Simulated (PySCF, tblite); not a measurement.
# C6H12FGeN: geometry, infrared bands and NMR shifts

Wanted: the infrared bands and NMR shifts of C6H12FGeN (`F/C=[C]1/CCNC[CH2][GeH2]1`), by calculation.

The runs use tblite 0.8.0 and PySCF 2.14.0, with density-fitted response routines of our own; the level of theory stands in each step. All values are computed, except where a source is named. Atoms are numbered from 0 throughout.

### 1 The starting structure

21 atoms, charge 0, multiplicity 1; geometry from: force field or distance geometry start.

Bonds of the start (Å): F0–C1 1.35, C1–C2 1.33, C2–C3 1.50, C3–C4 1.54, C4–N5 1.45, N5–C6 1.44, C6–C7 1.50, C7–Ge8 1.94, Ge8–C2 1.93, C1–H9 1.09, C3–H10 1.10, C3–H11 1.10, C4–H12 1.11, C4–H13 1.11, N5–H14 1.04, C6–H15 1.14, C6–H16 1.09, C7–H17 1.11, C7–H18 1.11, Ge8–H19 1.54, Ge8–H20 1.56.

### 2 Geometry optimisation with GFN2-xTB

What the job is given:

```
{"job": {"kind": "relax", "xc": "GFN2-xTB", "basis": "xTB"}, "charge": 0, "multiplicity": 1}
F     -1.939400     2.083900     1.528600
C     -2.137500     0.912200     0.878200
C     -1.257000     0.552100    -0.051400
C     -1.486500    -0.750400    -0.766600
C     -0.304500    -1.610800    -0.277100
N      0.399700    -0.936600     0.798100
C      1.736000    -0.520600     0.468400
C      1.862000     0.755400    -0.305300
Ge     0.203000     1.744500    -0.446400
H     -2.979200     0.277500     1.156500
H     -1.286000    -0.586500    -1.833500
H     -2.460700    -1.194400    -0.523100
H     -0.786700    -2.516100     0.154700
H      0.374200    -1.884300    -1.109900
H      0.483800    -1.634700     1.569500
H      2.243500    -0.357600     1.478400
H      2.287700    -1.319100    -0.017300
H      2.198200     0.469200    -1.328000
H      2.606500     1.441000     0.143200
H      0.189100     3.000600     0.445400
H      0.044900     2.091500    -1.962900
```

On the command line:

```
OMP_NUM_THREADS=1 python probes_run.py task.json out
```

This one command runs all jobs of the session in turn.

What it wrote:

```text
step      E/eV     max force
  0    -774.87861    2.620
  1    -775.10543    1.252
  2    -775.17910    0.987
  3    -775.26037    0.662
  4    -775.31989    0.546
  5    -775.33822    0.351
  6    -775.35697    0.282
  7    -775.36640    0.225
  8    -775.37559    0.230
  9    -775.38141    0.167
 10    -775.38663    0.147
 11    -775.39099    0.162
 12    -775.39489    0.203
 13    -775.39785    0.165
 14    -775.40012    0.104
 15    -775.40240    0.123
 16    -775.40532    0.133
 17    -775.40893    0.156
 18    -775.41280    0.132
 19    -775.41652    0.144
 20    -775.42046    0.161
 21    -775.42534    0.158
 22    -775.43134    0.187
 23    -775.43803    0.181
 24    -775.44486    0.216
 25    -775.45107    0.168
 26    -775.45618    0.151
 27    -775.46064    0.152
 28    -775.46514    0.180
 29    -775.47030    0.200
 30    -775.47638    0.184
 31    -775.48290    0.182
 32    -775.48933    0.168
 33    -775.49587    0.186
 34    -775.50274    0.181
 35    -775.50951    0.176
 36    -775.51515    0.180
 37    -775.51737    0.270
 38    -775.52309    0.166
 39    -775.52712    0.132
 40    -775.53202    0.150
 41    -775.53578    0.164
 42    -775.53916    0.134
 43    -775.54173    0.110
 44    -775.54417    0.118
 45    -775.54694    0.125
 46    -775.55047    0.152
 47    -775.55431    0.149
 48    -775.55749    0.128
 49    -775.55973    0.101
 50    -775.56160    0.105
 51    -775.56331    0.088
 52    -775.56471    0.087
 53    -775.56574    0.078
 54    -775.56655    0.057
 55    -775.56730    0.061
 56    -775.56811    0.071
 57    -775.56913    0.090
 58    -775.57059    0.085
 59    -775.57198    0.088
 60    -775.57372    0.092
 61    -775.57564    0.108
 62    -775.57792    0.125
 63    -775.58059    0.110
 64    -775.58375    0.131
 65    -775.58731    0.134
 66    -775.59126    0.200
 67    -775.59553    0.214
 68    -775.59982    0.149
 69    -775.60177    0.196
 70    -775.60582    0.214
 71    -775.60842    0.153
 72    -775.61362    0.149
 73    -775.61664    0.170
 74    -775.62072    0.130
 75    -775.62307    0.136
 76    -775.62501    0.111
 77    -775.62703    0.125
 78    -775.62940    0.158
 79    -775.63127    0.147
 80    -775.63237    0.139
 81    -775.63347    0.074
 82    -775.63473    0.065
 83    -775.63602    0.067
 84    -775.63720    0.088
 85    -775.63832    0.073
 86    -775.63953    0.073
 87    -775.64100    0.081
 88    -775.64227    0.067
 89    -775.64315    0.063
 90    -775.64384    0.057
 91    -775.64454    0.059
 92    -775.64537    0.075
 93    -775.64614    0.072
 94    -775.64683    0.058
 95    -775.64742    0.045
 96    -775.64793    0.078
 97    -775.64834    0.052
 98    -775.64869    0.045
 99    -775.64896    0.033
100    -775.64921    0.038
101    -775.64947    0.050
102    -775.64976    0.041
103    -775.65005    0.038
104    -775.65032    0.037
105    -775.65059    0.040
106    -775.65090    0.040
107    -775.65123    0.037
108    -775.65158    0.042
109    -775.65193    0.047
110    -775.65231    0.056
111    -775.65285    0.058
112    -775.65369    0.081
113    -775.65498    0.100
114    -775.65654    0.110
115    -775.65826    0.177
116    -775.66007    0.140
117    -775.66329    0.149
118    -775.66598    0.213
119    -775.67130    0.239
120    -775.67813    0.189
121    -775.68730    0.204
122    -775.69181    0.158
123    -775.69579    0.319
124    -775.69864    0.503
125    -775.70481    0.180
126    -775.70890    0.180
127    -775.71454    0.258
128    -775.72333    0.167
129    -775.72729    0.194
130    -775.73242    0.169
131    -775.73617    0.195
132    -775.73925    0.130
133    -775.74174    0.145
134    -775.74423    0.179
135    -775.74604    0.106
136    -775.74895    0.107
137    -775.75097    0.120
138    -775.75298    0.097
139    -775.75446    0.120
140    -775.75545    0.125
141    -775.75631    0.104
142    -775.75700    0.061
143    -775.75776    0.068
144    -775.75878    0.096
145    -775.76022    0.115
146    -775.76194    0.090
147    -775.76346    0.119
148    -775.76479    0.101
149    -775.76600    0.086
150    -775.76769    0.116
151    -775.76921    0.149
152    -775.77147    0.191
153    -775.77367    0.135
154    -775.77485    0.252
155    -775.77602    0.101
156    -775.77720    0.122
157    -775.77910    0.100
158    -775.78002    0.107
159    -775.78088    0.067
160    -775.78153    0.090
161    -775.78234    0.060
162    -775.78287    0.047
163    -775.78316    0.034
164    -775.78339    0.032
165    -775.78367    0.030
166    -775.78391    0.033
167    -775.78418    0.034
168    -775.78442    0.029
169    -775.78460    0.047
170    -775.78471    0.022
171    -775.78480    0.020
172    -775.78486    0.017
173    -775.78490    0.013
174    -775.78493    0.011
175    -775.78496    0.012
176    -775.78498    0.009
```

Step by step: (not every step is listed)

```
step  energy from step 0 (eV)  largest force (eV/Å)
   0                   0.0000                2.6198
   1                  -0.2268                1.2522
   2                  -0.3005                0.9866
   3                  -0.3818                0.6624
   4                  -0.4413                0.5461
   5                  -0.4596                0.3511
   6                  -0.4784                0.2817
   7                  -0.4878                0.2251
   8                  -0.4970                0.2300
  24                  -0.5662                0.2164
  40                  -0.6534                0.1500
  56                  -0.6895                0.0711
  72                  -0.7350                0.1489
  88                  -0.7637                0.0667
 104                  -0.7717                0.0366
 120                  -0.7995                0.1886
 136                  -0.8703                0.1070
 152                  -0.8929                0.1914
 168                  -0.9058                0.0289
 171                  -0.9062                0.0201
 172                  -0.9062                0.0166
 173                  -0.9063                0.0126
 174                  -0.9063                0.0114
 175                  -0.9063                0.0116
 176                  -0.9064                0.0091
```

Distances of close pairs at the start and the end, largest changes first:

```
   bond  before (Å)  after (Å)  change (Å)
 C7–Ge8       1.937      1.994      +0.057
Ge8–H20       1.564      1.509      -0.054
 C6–H15       1.142      1.092      -0.050
 C2–Ge8       1.926      1.973      +0.047
Ge8–H19       1.541      1.501      -0.039
 N5–H14       1.044      1.014      -0.030
  C6–C7       1.498      1.523      +0.025
 C7–H17       1.114      1.090      -0.024
```

The final coordinates are the input of the step that follows.

### 3 Harmonic vibrations with GFN2-xTB

What the job is given:

```
{"job": {"kind": "ir", "xc": "GFN2-xTB", "basis": "xTB"}, "charge": 0, "multiplicity": 1}
F     -2.361915     2.560633    -0.826062
C     -2.432471     1.225870    -0.624260
C     -1.448179     0.571389    -0.039209
C     -1.537544    -0.906247     0.172060
C     -0.191723    -1.550359    -0.170415
N      0.802673    -1.040193     0.760473
C      2.050677    -0.587653     0.166484
C      1.766900     0.758867    -0.485920
Ge     0.202716     1.510488     0.495873
H     -3.367943     0.819258    -0.988851
H     -2.337613    -1.343376    -0.428680
H     -1.749071    -1.101030     1.226536
H     -0.276097    -2.643985    -0.133307
H      0.083737    -1.269791    -1.189195
H      0.972575    -1.718566     1.494392
H      2.761929    -0.448056     0.982773
H      2.478412    -1.314340    -0.541492
H      1.507880     0.646580    -1.538902
H      2.635563     1.411949    -0.443261
H      0.389555     1.470644     1.985036
H      0.041018     2.964860     0.125454
```

What it wrote:

```text
mode    cm-1     km/mol
  1      36.8      0.19
  2     134.5      0.67
  3     166.9      5.14
  4     177.0     25.39
  5     190.9      0.25
  6     230.4      1.49
  7     293.7      6.62
  8     313.6      1.17
  9     375.7      7.44
 10     435.8     40.40
 11     461.2     13.41
 12     483.5     22.33
 13     518.6      8.94
 14     560.2      8.04
 15     599.6     78.42
 16     651.2     18.87
 17     686.5     73.27
 18     752.4    151.60
 19     789.7     54.20
 20     797.7      7.96
 21     850.9    177.77
 22     876.7     20.57
 23     916.5     19.88
 24     955.2     22.79
 25     999.9     15.60
 26    1046.8     11.38
 27    1063.1     56.45
 28    1081.9     81.78
 29    1130.8     18.04
 30    1144.3     28.41
 31    1165.3      9.44
 32    1178.5     18.93
 33    1207.2      6.31
 34    1218.6      2.94
 35    1253.5      9.72
 36    1259.2      8.60
 37    1315.5      4.31
 38    1331.1      8.85
 39    1337.1      8.44
 40    1383.6     17.71
 41    1456.5      1.57
 42    1467.1      0.91
 43    1482.6      1.56
 44    1488.6      0.25
 45    1700.3     79.86
 46    1943.2    281.21
 47    2006.4    457.30
 48    2848.8    110.28
 49    2895.2     91.04
 50    2953.4     18.88
 51    2966.5      8.19
 52    2971.6     50.84
 53    2975.3     16.07
 54    2980.7    110.54
 55    3004.1     39.36
 56    3030.1     57.48
 57    3380.5      6.14
```

Which atoms move in the most intense modes:

```
cm⁻¹  km/mol                                  atoms
 752   151.6  H20 25 %, H18 17 %, C7 13 %, H14 11 %
 851   177.8                     H19 49 %, H20 46 %
1082    81.8                       C1 26 %, F0 17 %
1943   281.2                     H20 77 %, H19 22 %
2006   457.3                     H19 77 %, H20 22 %
2849   110.3                               H16 93 %
2895    91.0                               H12 92 %
2981   110.5           H15 42 %, H13 29 %, H17 21 %
```

### 4 NMR shieldings: PBE0/pcSseg-1

Settings changed since step 3:

```diff
@@ -1,2 +1,2 @@
-{"job": {"kind": "ir", "xc": "GFN2-xTB", "basis": "xTB"}, "charge": 0, "multiplicity": 1}
+{"job": {"kind": "nmr", "xc": "PBE0", "basis": "pcSseg-1"}, "charge": 0, "multiplicity": 1}
 F     -2.361915     2.560633    -0.826062
```

With the program's defaults for keys left out, this is: GIAO PBE0/pcSseg-1 NMR shielding, non-relativistic, gas phase.

What it wrote:

```text
coarse grid: 78584 points
cycle   1  E = -2466.3512706856  dE =  4.946e-01  |g| = 9.952e-01  |ddm| = 4.247e+00
cycle   2  E = -2466.2938809436  dE =  5.739e-02  |g| = 1.094e+00  |ddm| = 1.279e+00
cycle   3  E = -2466.4475166145  dE = -1.536e-01  |g| = 1.645e-01  |ddm| = 8.323e-01
cycle   4  E = -2466.4525222870  dE = -5.006e-03  |g| = 8.162e-02  |ddm| = 2.011e-01
cycle   5  E = -2466.4538746627  dE = -1.352e-03  |g| = 1.501e-02  |ddm| = 7.791e-02
cycle   6  E = -2466.4539164483  dE = -4.179e-05  |g| = 5.511e-03  |ddm| = 1.808e-02
cycle   7  E = -2466.4539217403  dE = -5.292e-06  |g| = 7.806e-04  |ddm| = 5.029e-03
final grid: 167352 points
cycle   8  E = -2466.4539061526  dE = -1.507e-07  |g| = 9.052e-04  |ddm| = 3.513e-03
cycle   9  E = -2466.4539060550  dE =  9.759e-08  |g| = 1.242e-03  |ddm| = 1.934e-03
cycle  10  E = -2466.4539063008  dE = -2.458e-07  |g| = 9.051e-05  |ddm| = 1.022e-03
cycle  11  E = -2466.4539063026  dE = -1.839e-09  |g| = 2.359e-05  |ddm| = 1.181e-04
cycle  12  E = -2466.4539063027  dE = -6.139e-11  |g| = 4.863e-06  |ddm| = 2.032e-05
converged SCF energy = -2466.4539063027

GIAO shielding tensors (ppm)
atom      isotropic    diamagn.    paramagn.     s11        s22        s33       span
  0 F      274.559     473.332    -198.773    177.841    292.748    353.087    175.246
  1 C       26.008     245.259    -219.251    -77.106     65.764     89.367    166.473
  2 C       60.721     264.395    -203.674    -46.309     69.929    158.542    204.852
  3 C      149.882     244.172     -94.290    139.415    153.912    156.321     16.906
  4 C      135.994     246.734    -110.739    107.971    140.775    159.237     51.266
  5 N      197.585     321.298    -123.713    172.610    190.671    229.475     56.865
  6 C      141.602     243.265    -101.663    124.029    134.794    165.984     41.956
  7 C      163.947     251.957     -88.010    125.115    174.977    191.750     66.635
  8 Ge    1517.612    2751.712   -1234.101   1423.542   1524.602   1604.690    181.148
  9 H       24.338      29.424      -5.086     21.146     23.279     28.590      7.444
 10 H       29.700      30.997      -1.297     25.103     28.185     35.812     10.709
 11 H       29.473      29.715      -0.241     25.511     27.431     35.478      9.967
 12 H       28.424      29.945      -1.522     22.238     27.621     35.412     13.175
 13 H       29.742      31.555      -1.813     26.361     29.138     33.726      7.365
 14 H       30.286      33.245      -2.958     21.415     28.843     40.601     19.186
 15 H       29.060      29.406      -0.345     23.798     27.287     36.096     12.297
 16 H       28.832      28.444       0.387     23.473     27.358     35.663     12.190
 17 H       30.077      31.486      -1.408     26.538     27.729     35.964      9.426
 18 H       30.022      30.120      -0.097     24.454     27.764     37.849     13.395
 19 H       27.133      29.007      -1.875     20.267     22.738     38.394     18.126
 20 H       27.040      29.125      -2.085     19.052     22.988     39.080     20.028
```

It took 53 s on 1 thread of Arm Neoverse V2, shared host; peak memory 1 GiB.

Shifts follow as δ = σ(reference) − σ, with reference shieldings (ppm) from runs at the same level and on the same kind of geometry: 1H TMS 31.72, 13C TMS 186.9, 19F CFCl3 170.9, 15N NH3 267.7, 73Ge GeMe4 1331. The references are single molecules in the gas phase, so shifts against H2O, NH3, PH3, H3PO4 or CFCl3 are not on the usual liquid scales and can be off by tens of ppm. Atoms listed in one row are averaged.

```
   atoms                                                  environment  σ (ppm)  δ (ppm)
      C1                                                    alkene CH     26.0    160.9
      C2                              fully substituted alkene carbon     60.7    126.2
      C4                                          sp3 CH2 bonded to N    136.0     50.9
      C6                                          sp3 CH2 bonded to N    141.6     45.3
      C3                                              allylic sp3 CH2    149.9     37.0
      C7                                         sp3 CH2 bonded to Ge    163.9     23.0
      H9                                     hydrogen on an alkene CH    24.34     7.38
H19, H20  hydrogen on a germanium bonded to 2 C, in a 7-membered ring    27.09     4.63
H15, H16                           hydrogen on an sp3 CH2 bonded to N    28.95     2.77
H12, H13                           hydrogen on an sp3 CH2 bonded to N    29.08     2.63
H10, H11                               hydrogen on an allylic sp3 CH2    29.59     2.13
H17, H18                          hydrogen on an sp3 CH2 bonded to Ge    30.05     1.67
     H14                                hydrogen on an amine nitrogen    30.29     1.43
      F0                                             vinylic fluorine    274.6   -103.6
      N5                                               amine nitrogen    197.6     70.1
     Ge8           germanium bonded to 2 C, 2 H, in a 7-membered ring     1518     -187
```

Charges from the same density, by scheme (e):

```
atoms  Mulliken    IAO  Hirshfeld  ESP fit
   F0     -0.29  -0.28      -0.09    -0.16
   C1      0.31   0.13       0.02     0.00
   C2     -0.67  -0.28      -0.11    -0.15
   C3     -0.07  -0.25      -0.08    -0.30
   C4     -0.05  -0.15      -0.02     0.17
   N5     -0.55  -0.41      -0.13    -0.51
   C6      0.00  -0.15      -0.03    -0.02
   C7     -0.51  -0.51      -0.16    -0.29
  Ge8      0.62   0.62       0.30     0.43
```

Mayer bond orders: F0–C1 0.94, C1–C2 1.88, C2–C3 1.02, C3–C4 1.02, C4–N5 0.95, N5–C6 0.98, C6–C7 1.00, C7–Ge8 0.92, Ge8–C2 0.76.

Ring of atoms C2, C3, C4, N5, C6, C7, Ge8: NICS(0) -5.3, NICS(1) -5.3, NICS(1)zz 0.8 ppm (means of both faces; NICS(1) differs between them: -7.4 and -3.1).

### 5 Results

```
                                                              quantity                                         value
                             strongest single infrared mode (GFN2-xTB)                         2006 cm⁻¹, 457 km/mol
                                          zero-point energy (GFN2-xTB)                                104.2 kcal/mol
                                13C shifts against TMS (PBE0/pcSseg-1)      160.9, 126.2, 50.9, 45.3, 37.0, 23.0 ppm
1H shifts against TMS (PBE0/pcSseg-1, means over atoms taken as alike)  7.38, 4.63, 2.77, 2.63, 2.13, 1.67, 1.43 ppm
                              19F shifts against CFCl3 (PBE0/pcSseg-1)                                    -103.6 ppm
                                15N shifts against NH3 (PBE0/pcSseg-1)                                      70.1 ppm
                             73Ge shifts against GeMe4 (PBE0/pcSseg-1)                                      -187 ppm
```

**Reading.** The optimisation took 176 steps and gained 0.906 eV; among the close pairs (by a distance rule), C7–Ge8 changed most, from 1.937 to 1.994 Å. All 57 modes are real, so the xTB geometry is a minimum. The strongest single mode, at 2006 cm⁻¹, moves mainly H19. GFN2-xTB is a fitted tight-binding method: band positions and strengths are rough. Its intensities can rank the bands wrongly. H9 (hydrogen on an alkene CH) lies farthest downfield among hydrogen, at 7.38 ppm; attached to an sp2 carbon and in the plane of the double bond. At PBE0/pcSseg-1: The widest tensor belongs to C2: span 205 ppm, with a paramagnetic part of -204 ppm. Spin-orbit coupling is left out, which matters for shieldings and couplings at and beside the heavy atoms.
